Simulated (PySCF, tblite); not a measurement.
# C5H3FNSe−: geometry, infrared bands and NMR shifts

What infrared bands and NMR shifts should C5H3FNSe− (`Fc1cccnc1[Se-]`) show?

Computed with tblite 0.8.0 and PySCF 2.14.0, with density-fitted response routines of our own, on a single molecule in the gas phase. Atoms are numbered from 0 throughout.

## (1) The molecule as given

11 atoms, charge -1, multiplicity 1; geometry from: force field or distance geometry start.

Bonds of the start (Å): F0–C1 1.38, C1–C2 1.38, C2–C3 1.40, C3–C4 1.39, C4–N5 1.35, N5–C6 1.35, C6–Se7 2.05, C6–C1 1.40, C2–H8 1.08, C3–H9 1.10, C4–H10 1.06.

## (2) Relaxing the molecule with GFN2-xTB

What the job is given:

```
{"job": {"kind": "relax", "xc": "GFN2-xTB", "basis": "xTB"}, "charge": -1, "multiplicity": 1}
F      1.855100     1.767200     0.296100
C      0.884600     0.800400     0.125900
C     -0.456000     1.118400     0.108500
C     -1.381700     0.087700    -0.070600
C     -0.952400    -1.227600    -0.184700
N      0.362000    -1.526900    -0.163100
C      1.268400    -0.535900    -0.004200
Se     3.288200    -0.898600     0.063100
H     -0.770800     2.147700     0.210200
H     -2.456000     0.302400    -0.085700
H     -1.636000    -2.032100    -0.321600
```

Run with:

```console
$ OMP_NUM_THREADS=1 python probes_run.py task.json out
```

The driver reads the jobs from task.json and runs them one after another.

**Question.** This job is followed by: GFN2-xTB harmonic vibrations, gas phase; GIAO PBE0/pcSseg-1 NMR shielding, non-relativistic, gas phase. Predict these results of the whole session: strongest single infrared mode (GFN2-xTB); zero-point energy (GFN2-xTB); ¹³C shifts against TMS (PBE0/pcSseg-1); ¹H shifts against TMS (PBE0/pcSseg-1); ¹⁹F shifts against CFCl3 (PBE0/pcSseg-1); ¹⁵N shifts against NH3 (PBE0/pcSseg-1); ⁷⁷Se shifts against Me2Se (PBE0/pcSseg-1).

As calculated:

| quantity | value |
| --- | --- |
| strongest single infrared mode (GFN2-xTB) | 1572 cm⁻¹, 268 km/mol |
| zero-point energy (GFN2-xTB) | 41.9 kcal/mol |
| ¹³C shifts against TMS (PBE0/pcSseg-1) | 192.0, 170.0, 145.1, 116.6, 106.6 ppm |
| ¹H shifts against TMS (PBE0/pcSseg-1) | 7.60, 6.15, 5.51 ppm |
| ¹⁹F shifts against CFCl3 (PBE0/pcSseg-1) | -117.7 ppm |
| ¹⁵N shifts against NH3 (PBE0/pcSseg-1) | 368.9 ppm |
| ⁷⁷Se shifts against Me2Se (PBE0/pcSseg-1) | 283 ppm |

What this shows: Over 19 steps the energy fell by 0.441 eV; of the close pairs, C6–Se7 changed most, 2.053 to 1.846 Å. No mode is imaginary among the 27: a minimum at this level. The strongest single mode, at 1572 cm⁻¹, has its largest shares on C2, C4 and C1 (the list is cut at 3 atoms). Unscaled tight-binding wavenumbers are off by several per cent, some by more. Its intensities can rank the bands wrongly. NICS(1)zz of -16 ppm above the planar ring from C1 marks a diatropic (aromatic) ring current. Spin-orbit coupling is left out, which matters for shieldings and couplings at and beside the heavy atoms.

Wall times with 11 atoms in the input: PBE0/pcSseg-1 NMR shielding in PySCF, 22 s, on one thread of Arm Neoverse V2. The hosts were shared with other jobs, which can slow a run.
